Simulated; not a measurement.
# ZnW2Br4: a trial structure relaxed, part 2 of 3

Where does this trial cell of ZnW2Br4 go when cell and atoms are let free?

DFT PBE+D3(BJ), scalar-relativistic, plane waves, PAW. The steps go on from the part before.

### 3 Coarse relaxation

Contents of input.yaml:

```yaml
crystal:
  lattice:
    - [3.76665218, 0.0, 0.0]
    - [-1.88332609, 3.26201648, 0.0]
    - [0.0, 0.0, 12.43484756]
  atoms:
    - { symbol: Zn, position: [0.0, 0.0, 0.5] }
    - { symbol: W, position: [0.0, 0.0, 0.74953652] }
    - { symbol: W, position: [0.0, 0.0, 0.25046348] }
    - { symbol: Br, position: [0.33333333, 0.66666667, 0.62476826] }
    - { symbol: Br, position: [0.66666667, 0.33333333, 0.87430477] }
    - { symbol: Br, position: [0.33333333, 0.66666667, 0.12569523] }
    - { symbol: Br, position: [0.66666667, 0.33333333, 0.37523174] }
basis:
  ecutwfc: 420
kpoints:
  mp_grid: { grid: [6, 6, 2] }
hamiltonian:
  xc: pbe
  dispersion: d3bj
scf:
  occupations: { method: gaussian, width: 0.1 }
  lower_state_search: "off"
output:
  forces: true
  stress: true
  eigenvalues: true
relax:
  adjacent_minimum: "off"
  f_tol: 0.04
  max_steps: 70
  cell: { stress_tol: 0.4 }
```

Launch:

```
dft run input.yaml --threads 1 --pin off --max-ram 2560MiB --backend cpu --events-out ev --progress --plain --runs-dir out
```

Log:

```text
Warning: RAYON_NUM_THREADS=1 ignored (pool sized by the plan → 1); use --threads N
Engine: dft, x86_64-unknown-linux-gnu
Pseudopotentials: kind: paw
Pseudopotential: Zn, paw, valence charge 12, recommended cutoff 420 eV (normal), Zn.paw
Pseudopotential: W, paw, valence charge 14, recommended cutoff 420 eV (normal), W.paw
Pseudopotential: Br, paw, valence charge 7, recommended cutoff 420 eV (normal), Br.paw
Functional definition: PBE
  parameter kappa = 0.804
  parameter beta = 0.06672455060314922
  exchange = pbe_x(kappa = kappa, mu = beta*pi^2/3)
  correlation = pbe_c(beta = beta)
Crystal: 7 atoms, lattice volume = 152.785 Å³
Basis set: ecut = 420 eV, 3017 PW (Γ), exchange–correlation on 54×54×180 points (8 copies of the dense FFT grid, shifted against one another)
Bands: 41, of which v1, the nominal top of the filled ones, is band 34 counted from 1 (33 counted from 0)
Symmetry: 12 space group operations
Space group: P-3m1 (ITA 164), of the structure as read, at distance tolerance 5.3e-5 Å
k-points: 14 of 72
Non-local potential: Zn, projectors of the file, l = 0: 2, l = 1: 2, l = 2: 3, l = 3: 1
Non-local potential: W, projectors of the file, l = 0: 3, l = 1: 2, l = 2: 2, l = 3: 1
Non-local potential: Br, projectors of the file, l = 0: 2, l = 1: 2, l = 2: 2
PAW form: soft (Blöchl's): semilocal exchange-correlation on the pseudo side does not see the compensation charge
PAW one-centre angular grid: Zn, 590 points (default); XC on 64 Gauss nodes
PAW one-centre angular grid: W, 590 points (default); XC on 64 Gauss nodes
PAW one-centre angular grid: Br, 110 points (default); XC on 64 Gauss nodes
Initial density: superposition of atomic densities (neutral atoms: chi_scale 0, normalization atom), corrected by the library's trained network
Initial wavefunctions: pseudopotential atomic-orbital guess
Functional: x = pbe(κ = 0.804, μ = 0.2195149727645171), c = pbe(β = 0.06672455060314922)
SCF iter   1: F=—  HF=-35218.155170 eV  |F-HF|=—  |Δ(HF+E_count)|=         —  Δρ=5.58e-3  dr2=1.36e-1  ethr=1.77e-3  ⟨swp⟩=8.4  Hψ=2748  notcnv=0
preconditioner: auto → LDOS  [metal: Δε(μ)=0.040 eV  Ē_g=8.503 eV  σ=0.100 eV  W_gap=0.22  n_scr=38 (ndim 8)  ℏωp=21.7 eV  f_vac=0.028  D(μ)=5.98/eV (n_scr^D=52)  β→1.0]
SCF iter   2: F=—  HF=-35218.152629 eV  |F-HF|=—  |Δ(HF+E_count)|=   2.54e-3  Δρ=3.09e-3  dr2=5.84e-2  ethr=2.00e-4  ⟨swp⟩=2.2  Hψ=1076  notcnv=0  defer=13
SCF iter   3: F=—  HF=-35218.144846 eV  |F-HF|=—  |Δ(HF+E_count)|=   7.78e-3  Δρ=6.91e-4  dr2=6.14e-4  ethr=8.59e-5  ⟨swp⟩=2.3  Hψ=911  notcnv=0  defer=13
SCF iter   4: F=—  HF=-35218.144962 eV  |F-HF|=—  |Δ(HF+E_count)|=   1.16e-4  Δρ=5.84e-4  dr2=3.62e-4  ethr=9.03e-7  ⟨swp⟩=3.0  Hψ=1023  notcnv=0  defer=11
SCF iter   5: F=—  HF=-35218.144781 eV  |F-HF|=—  |Δ(HF+E_count)|=   1.81e-4  Δρ=1.07e-4  dr2=1.48e-5  ethr=5.32e-7  ⟨swp⟩=2.0  Hψ=918  notcnv=0  defer=3
SCF iter   6: F=—  HF=-35218.144802 eV  |F-HF|=—  |Δ(HF+E_count)|=   2.07e-5  Δρ=3.54e-5  dr2=2.34e-6  ethr=2.18e-8  ⟨swp⟩=2.1  Hψ=892  notcnv=0  defer=1
SCF iter   7: F=—  HF=-35218.144803 eV  |F-HF|=—  |Δ(HF+E_count)|=   6.71e-7  Δρ=1.38e-5  dr2=2.54e-7  ethr=3.44e-9  ⟨swp⟩=2.0  Hψ=865  notcnv=0  defer=1
SCF iter   8: F=-35218.144803 eV  HF=-35218.144803 eV  |F-HF|=3.86e-10  |Δ(HF+E_count)|=   1.26e-8  Δρ=2.41e-6  dr2=8.24e-9  ethr=1.47e-10  ⟨swp⟩=11.0  Hψ=2737  notcnv=0
SCF 1 converged in 8 iterations: F = -35218.144803 eV  dr2 = 8.24e-9
relax step   1: F+E_penalty+E_count = -35218.14480258 eV  Δ(F+E_penalty+E_count) = +0.000e0 eV  max|allowed force component| = 1.672e0 eV/Å  Δτ_max = 0.0000 Å  P = -0.806 GPa  Ω = 152.785 Å³  (8 SCF iters, dr2 threshold 1.00e-7 eV, accepted)
Crystal: 7 atoms, lattice volume = 151.696 Å³
Basis set: ecut = 420 eV, 2995 PW (Γ), exchange–correlation on 54×54×180 points (8 copies of the dense FFT grid, shifted against one another)
Initial density: handed on by an earlier stage of this run
Initial wavefunctions: those handed on with the density
iter 1 solved again at ethr=1.27e-3 eV; its pass at ethr=3.10e-3 eV (dr2=8.63e-1 eV) is discarded
SCF iter   1: F=—  HF=-35218.788440 eV  |F-HF|=—  |Δ(HF+E_count)|=         —  Δρ=1.18e-2  dr2=8.77e-1  ethr=1.27e-3  ⟨swp⟩=1.0  Hψ=3086  notcnv=0
preconditioner: auto → LDOS  [metal: Δε(μ)=0.041 eV  Ē_g=8.783 eV  σ=0.100 eV  W_gap=0.22  n_scr=38 (ndim 8)  ℏωp=21.7 eV  f_vac=0.038  D(μ)=8.30/eV (n_scr^D=66)  β→1.0]
SCF iter   2: F=—  HF=-35218.722452 eV  |F-HF|=—  |Δ(HF+E_count)|=   6.60e-2  Δρ=6.16e-3  dr2=1.77e-1  ethr=1.27e-3  ⟨swp⟩=2.7  Hψ=992  notcnv=0
SCF iter   3: F=—  HF=-35218.691675 eV  |F-HF|=—  |Δ(HF+E_count)|=   3.08e-2  Δρ=1.62e-3  dr2=1.77e-2  ethr=2.61e-4  ⟨swp⟩=2.0  Hψ=1086  notcnv=0  defer=10
SCF iter   4: F=—  HF=-35218.689501 eV  |F-HF|=—  |Δ(HF+E_count)|=   2.17e-3  Δρ=6.81e-4  dr2=8.44e-4  ethr=2.60e-5  ⟨swp⟩=2.0  Hψ=844  notcnv=0  defer=10
SCF iter   5: F=—  HF=-35218.689369 eV  |F-HF|=—  |Δ(HF+E_count)|=   1.33e-4  Δρ=3.91e-4  dr2=1.63e-4  ethr=1.24e-6  ⟨swp⟩=2.8  Hψ=893  notcnv=0  defer=10
SCF iter   6: F=—  HF=-35218.689337 eV  |F-HF|=—  |Δ(HF+E_count)|=   3.14e-5  Δρ=9.94e-5  dr2=9.79e-6  ethr=2.39e-7  ⟨swp⟩=2.5  Hψ=835  notcnv=0  defer=10
SCF iter   7: F=-35218.689338 eV  HF=-35218.689338 eV  |F-HF|=9.13e-8  |Δ(HF+E_count)|=   5.80e-7  Δρ=1.88e-5  dr2=3.82e-7  ethr=1.03e-9  ⟨swp⟩=10.5  Hψ=3229  notcnv=0
SCF 2 converged in 7 iterations: F = -35218.689338 eV  dr2 = 3.82e-7
relax step   2: F+E_penalty+E_count = -35218.68933763 eV  Δ(F+E_penalty+E_count) = -5.445e-1 eV  max|allowed force component| = 6.472e-1 eV/Å  Δτ_max = 0.1949 Å  P = +3.087 GPa  Ω = 151.696 Å³  energy of the carried Pulay correction = +2.167e-4 eV  (7 SCF iters, dr2 threshold 7.00e-7 eV, accepted)
Crystal: 7 atoms, lattice volume = 155.955 Å³
Basis set: ecut = 420 eV, 3069 PW (Γ), exchange–correlation on 54×54×180 points (8 copies of the dense FFT grid, shifted against one another)
iter 1 solved again at ethr=9.29e-4 eV; its pass at ethr=3.10e-3 eV (dr2=6.32e-1 eV) is discarded
SCF iter   1: F=—  HF=-35219.390937 eV  |F-HF|=—  |Δ(HF+E_count)|=         —  Δρ=1.56e-2  dr2=6.43e-1  ethr=9.29e-4  ⟨swp⟩=1.0  Hψ=3309  notcnv=0
preconditioner: auto → LDOS  [metal: Δε(μ)=0.026 eV  Ē_g=8.658 eV  σ=0.100 eV  W_gap=0.14  n_scr=38 (ndim 8)  ℏωp=21.4 eV  f_vac=0.026  D(μ)=8.15/eV (n_scr^D=66)  β→1.0]
SCF iter   2: F=—  HF=-35219.348654 eV  |F-HF|=—  |Δ(HF+E_count)|=   4.23e-2  Δρ=5.30e-3  dr2=1.22e-1  ethr=9.29e-4  ⟨swp⟩=2.6  Hψ=1004  notcnv=0
SCF iter   3: F=—  HF=-35219.325626 eV  |F-HF|=—  |Δ(HF+E_count)|=   2.30e-2  Δρ=1.91e-3  dr2=1.71e-2  ethr=1.80e-4  ⟨swp⟩=2.0  Hψ=1057  notcnv=0  defer=8
SCF iter   4: F=—  HF=-35219.323138 eV  |F-HF|=—  |Δ(HF+E_count)|=   2.49e-3  Δρ=5.84e-4  dr2=1.38e-3  ethr=2.52e-5  ⟨swp⟩=2.1  Hψ=828  notcnv=0  defer=8
SCF iter   5: F=—  HF=-35219.323038 eV  |F-HF|=—  |Δ(HF+E_count)|=   1.00e-4  Δρ=4.71e-4  dr2=2.79e-4  ethr=2.03e-6  ⟨swp⟩=2.0  Hψ=888  notcnv=0  defer=8
SCF iter   6: F=—  HF=-35219.322956 eV  |F-HF|=—  |Δ(HF+E_count)|=   8.20e-5  Δρ=1.51e-4  dr2=3.13e-5  ethr=4.11e-7  ⟨swp⟩=2.0  Hψ=907  notcnv=0  defer=8
SCF iter   7: F=—  HF=-35219.322948 eV  |F-HF|=—  |Δ(HF+E_count)|=   8.18e-6  Δρ=4.77e-5  dr2=4.31e-6  ethr=4.60e-8  ⟨swp⟩=2.0  Hψ=949  notcnv=0  defer=8
SCF iter   8: F=-35219.322948 eV  HF=-35219.322948 eV  |F-HF|=6.71e-8  |Δ(HF+E_count)|=   9.95e-8  Δρ=1.22e-5  dr2=2.49e-7  ethr=1.03e-9  ⟨swp⟩=11.6  Hψ=3018  notcnv=0
SCF 3 converged in 8 iterations: F = -35219.322948 eV  dr2 = 2.49e-7
relax step   3: F+E_penalty+E_count = -35219.32294751 eV  Δ(F+E_penalty+E_count) = -6.336e-1 eV  max|allowed force component| = 5.870e-1 eV/Å  Δτ_max = 0.1858 Å  P = +1.214 GPa  Ω = 155.955 Å³  energy of the carried Pulay correction = -6.217e-4 eV  (8 SCF iters, dr2 threshold 7.00e-7 eV, accepted)
[... from here on, the SCF cycles and remarks between the steps are left out ...]
relax step   4: F+E_penalty+E_count = -35219.92243984 eV  Δ(F+E_penalty+E_count) = -5.995e-1 eV  max|allowed force component| = 4.683e-1 eV/Å  Δτ_max = 0.1118 Å  P = -0.396 GPa  Ω = 156.016 Å³  energy of the carried Pulay correction = -6.335e-4 eV  (8 SCF iters, dr2 threshold 7.00e-7 eV, accepted)
relax step   5: F+E_penalty+E_count = -35220.54711438 eV  Δ(F+E_penalty+E_count) = -6.247e-1 eV  max|allowed force component| = 4.217e-1 eV/Å  Δτ_max = 0.0968 Å  P = -0.960 GPa  Ω = 152.097 Å³  energy of the carried Pulay correction = +1.367e-4 eV  (9 SCF iters, dr2 threshold 7.00e-7 eV, accepted)
relax step   6: F+E_penalty+E_count = -35221.13440354 eV  Δ(F+E_penalty+E_count) = -5.873e-1 eV  max|allowed force component| = 3.615e-1 eV/Å  Δτ_max = 0.0713 Å  P = -0.323 GPa  Ω = 145.753 Å³  energy of the carried Pulay correction = +1.427e-3 eV  (10 SCF iters, dr2 threshold 7.00e-7 eV, accepted)
relax step   7: F+E_penalty+E_count = -35221.36520811 eV  Δ(F+E_penalty+E_count) = -2.308e-1 eV  max|allowed force component| = 3.053e-1 eV/Å  Δτ_max = 0.0637 Å  P = +0.305 GPa  Ω = 139.440 Å³  energy of the carried Pulay correction = +2.766e-3 eV  (8 SCF iters, dr2 threshold 7.00e-7 eV, accepted)
relax step   8: F+E_penalty+E_count = -35221.38607528 eV  Δ(F+E_penalty+E_count) = -2.087e-2 eV  max|allowed force component| = 2.202e-1 eV/Å  Δτ_max = 0.0433 Å  P = -0.217 GPa  Ω = 143.323 Å³  energy of the carried Pulay correction = +1.935e-3 eV  (9 SCF iters, dr2 threshold 7.00e-7 eV, accepted)
relax step   9: F+E_penalty+E_count = -35221.39156303 eV  Δ(F+E_penalty+E_count) = -5.488e-3 eV  max|allowed force component| = 9.382e-2 eV/Å  Δτ_max = 0.0205 Å  P = +0.371 GPa  Ω = 142.136 Å³  energy of the carried Pulay correction = +2.187e-3 eV  (8 SCF iters, dr2 threshold 7.00e-7 eV, accepted)
relax step  10: F+E_penalty+E_count = -35221.39300268 eV  Δ(F+E_penalty+E_count) = -1.440e-3 eV  max|allowed force component| = 1.615e-2 eV/Å  Δτ_max = 0.0127 Å  P = -0.092 GPa  Ω = 142.796 Å³  energy of the carried Pulay correction = +2.047e-3 eV  (8 SCF iters, dr2 threshold 7.00e-7 eV, accepted)
relax step  11: F+E_penalty+E_count = -35221.50462478 eV  Δ(F+E_penalty+E_count) = -1.116e-1 eV  max|allowed force component| = 2.036e-2 eV/Å  Δτ_max = 0.0000 Å  P = +0.964 GPa  Ω = 142.796 Å³  stress off target by 2.73e0 GPa  SCF on the basis re-selected at this cell (its energy is not comparable with the rows above)  (7 SCF iters)
relax step  12: F+E_penalty+E_count = -35221.54476801 eV  Δ(F+E_penalty+E_count) = -4.014e-2 eV  max|allowed force component| = 1.636e-2 eV/Å  Δτ_max = 0.0500 Å  P = +0.285 GPa  Ω = 146.339 Å³  energy of the carried Pulay correction = -7.364e-4 eV  (8 SCF iters, dr2 threshold 7.00e-7 eV, accepted)
relax step  13: F+E_penalty+E_count = -35221.55094967 eV  Δ(F+E_penalty+E_count) = -6.182e-3 eV  max|allowed force component| = 6.080e-2 eV/Å  Δτ_max = 0.0300 Å  P = +0.242 GPa  Ω = 147.248 Å³  energy of the carried Pulay correction = -9.437e-4 eV  (8 SCF iters, dr2 threshold 7.00e-7 eV, accepted)
relax step  14: F+E_penalty+E_count = -35221.55282415 eV  Δ(F+E_penalty+E_count) = -1.874e-3 eV  max|allowed force component| = 1.178e-2 eV/Å  Δτ_max = 0.0268 Å  P = -0.055 GPa  Ω = 148.462 Å³  energy of the carried Pulay correction = -1.180e-3 eV  (8 SCF iters, dr2 threshold 2.31e-7 eV, accepted)
Basis set: ecut = 420 eV, 2947 PW (Γ), exchange–correlation on 48×48×240 points (8 copies of the dense FFT grid, shifted against one another)
iter 1 solved again at ethr=4.41e-7 eV; its pass at ethr=3.10e-3 eV (dr2=3.00e-4 eV) is discarded
SCF iter   1: F=—  HF=-35221.552976 eV  |F-HF|=—  |Δ(HF+E_count)|=         —  Δρ=2.60e-4  dr2=3.67e-6  ethr=4.41e-7  ⟨swp⟩=3.9  Hψ=4324  notcnv=0
preconditioner: auto → Kerker (q_TF=auto, 2.395 Å⁻¹)  [metal: Δε(μ)=0.050 eV  Ē_g=8.499 eV  σ=0.100 eV  W_gap=0.27  n_scr=42 (ndim 8)  ℏωp=22.0 eV  f_vac=0.005  D(μ)=5.70/eV (n_scr^D=54)]
SCF iter   2: F=—  HF=-35221.553675 eV  |F-HF|=—  |Δ(HF+E_count)|=   6.99e-4  Δρ=1.35e-4  dr2=1.55e-6  ethr=5.40e-9  ⟨swp⟩=2.6  Hψ=991  notcnv=0
SCF iter   3: F=—  HF=-35221.553922 eV  |F-HF|=—  |Δ(HF+E_count)|=   2.48e-4  Δρ=4.23e-5  dr2=1.20e-7  ethr=2.28e-9  ⟨swp⟩=2.0  Hψ=850  notcnv=0
SCF iter   4: F=—  HF=-35221.553950 eV  |F-HF|=—  |Δ(HF+E_count)|=   2.75e-5  Δρ=3.54e-6  dr2=2.44e-8  ethr=1.76e-10  ⟨swp⟩=2.4  Hψ=1002  notcnv=0
SCF iter   5: F=—  HF=-35221.553950 eV  |F-HF|=—  |Δ(HF+E_count)|=   7.34e-9  Δρ=1.38e-6  dr2=8.05e-9  ethr=3.59e-11  ⟨swp⟩=2.0  Hψ=767  notcnv=0
SCF iter   6: F=-35221.553950 eV  HF=-35221.553950 eV  |F-HF|=2.76e-9  |Δ(HF+E_count)|=   4.21e-9  Δρ=4.49e-7  dr2=4.00e-9  ethr=6.59e-12  ⟨swp⟩=6.4  Hψ=2276  notcnv=0
SCF 15 converged in 6 iterations: F = -35221.553950 eV  dr2 = 4.00e-9
relax step  15: F+E_penalty+E_count = -35221.55394966 eV  Δ(F+E_penalty+E_count) = -1.126e-3 eV  max|allowed force component| = 1.203e-2 eV/Å  Δτ_max = 0.0000 Å  P = -0.058 GPa  Ω = 148.462 Å³  stress off target by 8.13e-2 GPa  SCF on the basis re-selected at this cell (its energy is not comparable with the rows above)  (6 SCF iters)
basis re-selected at this cell: Δ(F+E_penalty+E_count) = -1.126e-3 eV, ΔP = -0.003 GPa vs the last step (what re-selecting the basis moved, of the pressure what is left beyond the Pulay correction that the steps carried, after the strain that the cell walked since its last selection, with what the two solves' SCF thresholds leave and, on support functions, any second-order correction that the steps lacked; it is no measure of the basis error at this ecutwfc). The dense FFT grid was sized anew with the basis: this SCF ran on 24×24×120 points, the steps before it on 24×24×108, so part of this shift can come from that change (see relax.cell in the input reference). This SCF's stress stands 8.13e-2 GPa from its target on what of the cell is left free (relax.cell.stress_tol is 4.00e-1 GPa) and its largest allowed force component is 1.20e-2 eV/Å (relax.f_tol is 4.00e-2 eV/Å): within both
SCF converged after 6 iterations
Free energy (F): -35221.553950 eV
Harris-Foulkes:  -35221.553950 eV  (|F-HF|=2.76e-9)
Internal energy: -35221.525463 eV  (E = F + TS)
E sigma→0 (E₀):  -35221.539706 eV
Entropy (-TS):   -0.028486 eV (-4.069 meV/atom)
Fermi energy:    11.250824 eV
--- Per-component energies (eV) ---
  E_band       = -371.585680
  E_kinetic    = 1570.461840
  E_local      = -5529.051228  (includes V_loc(G=0)·N_el)
  E_nonlocal   = 899.554005
  E_hartree    = 2161.274017
  E_xc         = -1726.656756
  E_vxc        = -941.185313  (∫ρ·V_xc dr)
  E_paw        = -27940.320979  (= ΣΔE_a)
  E_vpaw       = -693.913256  (= ΣTr[D̂ρ^β])
  E_aug_tail   = -0.000474  (compensation charges beyond the density's cutoff)
  E_ewald      = -4654.082898
  E_disp       = -2.702989  (pairwise vdW)
  E_smearing   = -0.028486  (= −TS)
  E_closure    = -0.000000  (closes the sum)
  Σ components = -35221.553950   (vs F -35221.553950, Δ=0.00e0)
--- Forces (eV/Å), atoms counted from 1 ---
  atom   1  Zn     0.00000000    -0.00000000     0.00000000
  atom   2  W      0.00000000    -0.00000000    -0.00747735
  atom   3  W      0.00000000     0.00000000     0.00747735
  atom   4  Br     0.00000000     0.00000000     0.01203422
  atom   5  Br     0.00000000    -0.00000000    -0.00677294
  atom   6  Br     0.00000000     0.00000000     0.00677294
  atom   7  Br     0.00000000    -0.00000000    -0.01203422
  max |Σ_I F_I| component: 2.31e-18 eV/Å
--- Stress (GPa, compression-positive) ---
       -0.046967       0.000000      -0.000000
       -0.000000      -0.046967       0.000000
       -0.000000       0.000000      -0.081329
  P = ⅓ Tr σ = -0.0584 GPa (-0.584 kbar)
--- Band table (eV; the first three rows and the last of 14) ---
  k-point 0: bands = ["-63.6289", "-63.6289", "-28.1433", "-28.1433", "-27.6507", "-27.6507", "-27.6507", "-27.6507", "-7.4610", "-7.3635", "-6.9571", "-6.8181", "2.3744", "2.8576", "4.3355", "4.4493", "4.6085", "4.6085", "4.7183", "4.7183", "5.6277", "6.6231", "7.1418", "7.1418", "7.1583", "7.1583", "8.6480", "8.6666", "8.6922", "8.6922", "8.7377", "8.7377", "10.4122", "10.4122", "10.4137", "10.4137", "12.3926", "12.3926", "12.4527", "12.4527", "12.6680"]
  k-point 1: bands = ["-63.6289", "-63.6289", "-28.1434", "-28.1434", "-27.6507", "-27.6507", "-27.6507", "-27.6507", "-7.4600", "-7.3651", "-6.9554", "-6.8193", "2.4347", "2.7433", "4.3896", "4.6085", "4.6085", "4.7183", "4.7183", "4.7783", "5.0661", "7.0270", "7.1411", "7.1411", "7.1590", "7.1590", "8.2214", "8.6911", "8.6911", "8.7387", "8.7387", "8.9142", "10.4124", "10.4124", "10.4135", "10.4135", "12.3920", "12.3920", "12.4533", "12.4533", "12.5167"]
  k-point 2: bands = ["-63.6255", "-63.6255", "-28.1308", "-28.1308", "-27.7207", "-27.7207", "-27.6673", "-27.6673", "-7.1271", "-7.0367", "-6.7420", "-6.6135", "2.8988", "3.3468", "4.3429", "4.4686", "4.6018", "4.6611", "4.6704", "4.7078", "5.2298", "6.3281", "6.4059", "6.5250", "6.5679", "7.0265", "7.0596", "7.0878", "8.0407", "8.1043", "8.9183", "8.9554", "10.1547", "10.3252", "11.0242", "11.0409", "11.8671", "12.1958", "12.5045", "12.5814", "13.7715"]
  k-point 13: bands = ["-63.6137", "-63.6137", "-28.0867", "-28.0867", "-27.8434", "-27.8434", "-27.8431", "-27.8431", "-5.7100", "-5.7100", "-5.6668", "-5.6668", "3.5182", "3.5999", "3.9510", "3.9510", "4.0133", "4.0133", "4.5429", "4.5429", "4.6088", "4.6601", "4.6601", "4.6999", "4.9455", "5.2941", "5.2941", "5.3510", "5.3510", "10.4149", "10.4149", "10.5401", "10.5401", "11.1742", "11.9951", "12.1360", "12.6719", "12.6719", "12.8543", "12.8543", "13.9108"]
--- Relaxed structure (13 steps of the walk, 13 accepted, 2 SCFs on fresh bases) ---
  F+E_penalty+E_count = -35221.55394966 eV   max|allowed force component| = 1.203e-2 eV/Å   (the final SCF, on the basis selected at the relaxed cell)
  cell:  # Å, volume = 148.4619 Å³
    - [3.220264563914871, -1.0132004867345552e-32, 1.4836149984327416e-32]
    - [-1.6101322819574355, 2.7888309192570957, -3.7358878537683956e-33]
    - [6.271647036639517e-33, 1.9262915898249957e-32, 16.531087226322605]
  atoms:
    - { symbol: Zn, position: [-3.7093393593153524e-34, 6.46640462538972e-35, 0.5] }
    - { symbol: W, position: [1.720587225049398e-34, 8.715588842916559e-34, 0.79075223461715] }
    - { symbol: W, position: [-6.959020287184229e-34, -1.0177558584309014e-33, 0.20924776538285017] }
    - { symbol: Br, position: [0.3333333333333333, 0.6666666666666666, 0.6787157497420163] }
    - { symbol: Br, position: [0.6666666666666665, 0.3333333333333333, 0.9033198125344741] }
    - { symbol: Br, position: [0.3333333333333333, 0.6666666666666666, 0.09668018746552616] }
    - { symbol: Br, position: [0.6666666666666665, 0.3333333333333333, 0.3212842502579838] }
```

Run time: 2.7 min. Hardware: 1 thread of Intel Xeon at 2.70GHz, shared host; peak memory 0.49 GiB.

The steps of the relaxation:

| step | energy from step 1 (eV/cell) | largest force component (eV/Å) | pressure (GPa) | volume (Å³) |
| --- | --- | --- | --- | --- |
| 1 | 0.0000 | 1.6722 | -0.81 | 152.79 |
| 2 | -0.5445 | 0.6472 | 3.09 | 151.70 |
| 3 | -1.1781 | 0.5870 | 1.21 | 155.95 |
| 4 | -1.7776 | 0.4683 | -0.40 | 156.02 |
| 5 | -2.4023 | 0.4217 | -0.96 | 152.10 |
| 6 | -2.9896 | 0.3615 | -0.32 | 145.75 |
| 7 | -3.2204 | 0.3053 | 0.31 | 139.44 |
| 8 | -3.2413 | 0.2202 | -0.22 | 143.32 |
| 9 | -3.2468 | 0.0938 | 0.37 | 142.14 |
| 10 | -3.2482 | 0.0162 | -0.09 | 142.80 |
| 11 | -3.3598 | 0.0204 | 0.96 | 142.80 |
| 12 | -3.4000 | 0.0164 | 0.28 | 146.34 |
| 13 | -3.4061 | 0.0608 | 0.24 | 147.25 |
| 14 | -3.4080 | 0.0118 | -0.06 | 148.46 |
| 15 | -3.4091 | 0.0120 | -0.06 | 148.46 |

Step 1 is the start. Steps 11, 15 each repeat the geometry before them on a plane-wave basis chosen anew, so the energy can jump there without any move.

|  | before | after | change |
| --- | --- | --- | --- |
| a (Å) | 3.767 | 3.220 | -14.5 % |
| b (Å) | 3.767 | 3.220 | -14.5 % |
| c (Å) | 12.435 | 16.531 | +32.9 % |
| volume (Å³/atom) | 21.83 | 21.21 | -2.8 % |
| shortest distance (Å) | 2.671 | 2.624 | -1.8 % |
| space group (0.01 Å) | P-3m1 | P-3m1 | same |

The run keeps the 12 symmetry operations of the start, so it could not have lowered the symmetry.

(Part 2 of 3 ends here.)
